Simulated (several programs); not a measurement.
What each method gives for Zn₂SeS (ordering on zincblende)

Zn₂SeS, ordered on the zincblende lattice (P-4m2) with 4 atoms a cell, relaxed with r2SCAN in the unnamed code, was computed with several methods. The symmetry is P-4m2 (No. 115, tetragonal); a = 3.909 Å, c = 5.523 Å in the conventional setting, 21.10 Å³ an atom. S is surrounded by 4 Zn at 2.35 Å; Zn is surrounded by 2 S at 2.35 Å and 2 Se at 2.43 Å; Se is surrounded by 4 Zn at 2.43 Å. These are computed values for a spin-unpolarised cell that may be hypothetical; none is a measurement.

Space group P-4m2 (No. 115). a = 3.909 Å, b = 3.909 Å, c = 5.523 Å, α = 90.00°, β = 90.00°, γ = 90.00°

| atom | site | symmetry | x | y | z |
| --- | --- | --- | --- | --- | --- |
| S | 1a | -4m2 | 0.0000 | 0.0000 | 0.0000 |
| Zn | 2g | 2mm. | 0.0000 | 0.5000 | 0.7629 |
| Se | 1c | -4m2 | 0.5000 | 0.5000 | 0.5000 |

Gaps and times are for a single point on this cell; volume and bulk modulus come from each method's own relaxation or energy curve at fixed shape, which is too stiff where a cell has free coordinates or axes. Times are rough, from shared hosts (Arm Neoverse V1), and each method has its own mesh and cell size. A dagger marks a closed or tiny gap in a crystal that DFT finds insulating: a failure of the method or a wrong SCF state. A double dagger marks a value from a curve with shape and coordinates held. PM6 (MOPAC), PM7 (MOPAC), GFN1-xTB (tblite), GFN2-xTB (tblite) treat a cluster of cells at its zone centre, which samples few k points: where these miss a band edge, the gap comes out too large for that reason alone. Gaps from k meshes are read at a limited set of points (mesh, symmetry points, PBE's band edges), so each method's own least gap may be somewhat smaller. Force fields have no electrons; where one was fitted to this phase, its volume and modulus reflect the fit. xTB and the PM methods were fitted mostly to molecules, and can miss a solid's gap by electronvolts. Minimal bases can be far off for gaps. GLLB-SC's gap includes the derivative discontinuity. G0W0 is at finite bands, cutoff and mesh. d marks a direct gap, i an indirect one (no mark: not told apart), a dash a value that wasn't computed or didn't pass its checks.

```
                               method              kind  gap (eV)  own volume (Å³/atom)  bulk modulus (GPa)  atoms computed  processor time
             CdTeZnSeHgS0.sw (LAMMPS)       force field         –                 21.48                 85‡               4               –
 light PBE (260 eV and a coarse mesh)  light plane-wave    1.60 d                     –                   –               4           1.5 s
                    GFN1-xTB (tblite)     tight binding     0.00†                     –                   –         cluster               –
                    GFN2-xTB (tblite)     tight binding      2.56                22.92‡                 40‡         cluster               –
                       PBE/SZV (CP2K)       small basis    1.94 d                21.96‡                 79‡               4               –
                          PM7 (MOPAC)    semi-empirical      2.34                     –                   –         cluster               –
                                  PBE         semilocal    1.62 d                 21.79                 63‡               4               –
                          PM6 (MOPAC)    semi-empirical      2.61                     –                   –         cluster               –
               PBE/single zeta (GPAW)       small basis    1.54 d                     –                   –               4               –
                      PBE/DZVP (CP2K)       small basis    1.61 d                21.97‡                 66‡               4               –
                       GLLB-SC (GPAW)   model potential      2.82                     –                   –               4               –
                               r2SCAN         semilocal    2.17 d                 21.10                 72‡               4               –
                              PBE+SOC         semilocal    1.53 d                     –                   –               4               –
                                 PBE0            hybrid    3.43 d                     –                   –               4               –
                                HSE06            hybrid    2.77 d                     –                   –               4               –
   G0W0@PBE (140 eV screening cutoff)         many-body      2.67                     –                   –               4               –
 G0W0@HSE06 (140 eV screening cutoff)         many-body      3.27                     –                   –               4               –
G0W0@r2SCAN (210 eV screening cutoff)         many-body      2.97                     –                   –               4               –
```

Against HSE06 (2.77 eV) and with closed or daggered gaps left aside, the nearest gap at the points sampled is that of GLLB-SC (GPAW) (+0.05 eV) and the farthest that of PBE+SOC (-1.24 eV). HSE06 is only a yardstick of convenience, and nearness to it can be luck.

Volumes against r2SCAN's: CdTeZnSeHgS0.sw (LAMMPS) +1.8 %, PBE +3.3 %.

Only the rows marked +SOC include spin-orbit coupling.
